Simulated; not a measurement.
# BAsH3: the cost of one run

Computed with an electronic-structure code (DFT PBEsol, scalar-relativistic, plane waves, PAW, unless a step's input says otherwise).

3 further runs of the same task are left out: 1 that didn't finish, 2 set aside as unsound or not needed.

## 1. The starting structure

It takes space group P6_3mc (No. 186, hexagonal). The conventional cell has a = 3.354 Å, b = 3.354 Å, c = 5.554 Å, α = 90.00°, β = 90.00°, γ = 120.00°. Around B (site symmetry 3m) lie 4 As at 2.06 to 2.08 Å. Around As (site symmetry 3m) lie 4 B at 2.06 to 2.08 Å.

As a file:

```xyz
4
Lattice="3.3545 0.0000 0.0000 -1.6772 2.9050 0.0000 0.0000 0.0000 5.5540" Properties=species:S:1:pos:R:3 pbc="T T T"
B     0.0000    1.9367    2.0804
B     1.6772    0.9683    4.8574
As    0.0000    1.9367    0.0024
As    1.6772    0.9683    2.7794
```

It goes back to an entry of the Materials Project, which need not be the stable form.

It is the result of an earlier relaxation at this level (volume 13.53 Å³/atom; gap on the mesh: 1.02 eV).

## 2. Next: the cluster of 16 host atoms with H caps, cut as a sphere about point 0.28 0.35 0.15

The cluster is cut from the relaxed crystal and set in a periodic box with vacuum round it. Its excess energy counts from the bulk, -2482.8763 eV an atom. Each H cap counts from half an H2 molecule (-15.609 eV in a separate run).

The cell holds 8 B, 8 As, 24 H: a = 15.000 Å, b = 14.500 Å, c = 17.100 Å, α = 90.00°, β = 90.00°, γ = 90.00°.

## 3. Relaxing it

Input file input.yaml:

```yaml
crystal:
  lattice:
    - [15.0, 0.0, 0.0]
    - [0.0, 14.5, 0.0]
    - [0.0, 0.0, 17.1]
  atoms:
    - { symbol: B, position: [0.444092362, 0.4332173314, 0.4699116764] }
    - { symbol: B, position: [0.6677229139, 0.4332173314, 0.4699116764] }
    - { symbol: B, position: [0.555907638, 0.6335653372, 0.4699116764] }
    - { symbol: B, position: [0.3322770861, 0.3664346628, 0.6323090626] }
    - { symbol: B, position: [0.555907638, 0.3664346628, 0.6323090626] }
    - { symbol: B, position: [0.444092362, 0.5667826686, 0.3075142902] }
    - { symbol: B, position: [0.444092362, 0.5667826686, 0.6323090626] }
    - { symbol: B, position: [0.6677229139, 0.5667826686, 0.6323090626] }
    - { symbol: As, position: [0.444092362, 0.4332173314, 0.3483926918] }
    - { symbol: As, position: [0.444092362, 0.4332173314, 0.6731874642] }
    - { symbol: As, position: [0.555907638, 0.6335653372, 0.3483926918] }
    - { symbol: As, position: [0.555907638, 0.6335653372, 0.6731874642] }
    - { symbol: As, position: [0.3322770861, 0.3664346628, 0.510790078] }
    - { symbol: As, position: [0.555907638, 0.3664346628, 0.510790078] }
    - { symbol: As, position: [0.444092362, 0.5667826686, 0.510790078] }
    - { symbol: As, position: [0.6677229139, 0.5667826686, 0.510790078] }
    - { symbol: H, position: [0.6677229139, 0.4332173314, 0.4003210331] }
    - { symbol: H, position: [0.7323470182, 0.39462001, 0.4935375188] }
    - { symbol: H, position: [0.555907638, 0.7107599801, 0.4935375188] }
    - { symbol: H, position: [0.3322770861, 0.2892400199, 0.6559349051] }
    - { symbol: H, position: [0.2676529818, 0.4050319842, 0.6559349051] }
    - { symbol: H, position: [0.555907638, 0.2892400199, 0.6559349051] }
    - { symbol: H, position: [0.6205317423, 0.4050319842, 0.6559349051] }
    - { symbol: H, position: [0.3794682577, 0.60537999, 0.3311401326] }
    - { symbol: H, position: [0.444092362, 0.5667826686, 0.2379236469] }
    - { symbol: H, position: [0.3794682577, 0.60537999, 0.6559349051] }
    - { symbol: H, position: [0.6677229139, 0.4895880257, 0.6559349051] }
    - { symbol: H, position: [0.7323470182, 0.60537999, 0.6559349051] }
    - { symbol: H, position: [0.3615472876, 0.3839165511, 0.3182151451] }
    - { symbol: H, position: [0.5266374365, 0.3839165511, 0.3182151451] }
    - { symbol: H, position: [0.444092362, 0.4332173314, 0.7620763531] }
    - { symbol: H, position: [0.6384527124, 0.5842645569, 0.3182151451] }
    - { symbol: H, position: [0.555907638, 0.7321668978, 0.3182151451] }
    - { symbol: H, position: [0.555907638, 0.6335653372, 0.7620763531] }
    - { symbol: H, position: [0.555907638, 0.7321668978, 0.6430099176] }
    - { symbol: H, position: [0.3322770861, 0.2678331022, 0.4806125313] }
    - { symbol: H, position: [0.2497320117, 0.4157354431, 0.4806125313] }
    - { symbol: H, position: [0.555907638, 0.2678331022, 0.4806125313] }
    - { symbol: H, position: [0.3615472876, 0.6160834489, 0.4806125313] }
    - { symbol: H, position: [0.7502679883, 0.6160834489, 0.4806125313] }
basis:
  ecutwfc: 420
kpoints:
  mp_grid: { grid: [1, 1, 1] }
hamiltonian:
  xc: pbesol
scf:
  occupations: { method: gaussian, width: 0.05 }
output:
  forces: true
  eigenvalues: true
  populations: true
  write_density: true
  write_potential: true
  elf: true
  volumetric_format: npy
relax:
  adjacent_minimum: "off"
  f_tol: 0.03
  max_steps: 40
```

Run with:

```console
$ dft run input.yaml --threads 4 --pin off --max-ram 11264MiB --backend cpu --events-out ev --progress --plain --runs-dir out
```

What time and memory should one allow on 4 threads of Arm Neoverse V1, shared host?

About 2.2 min, with a peak of 2.3 GiB.
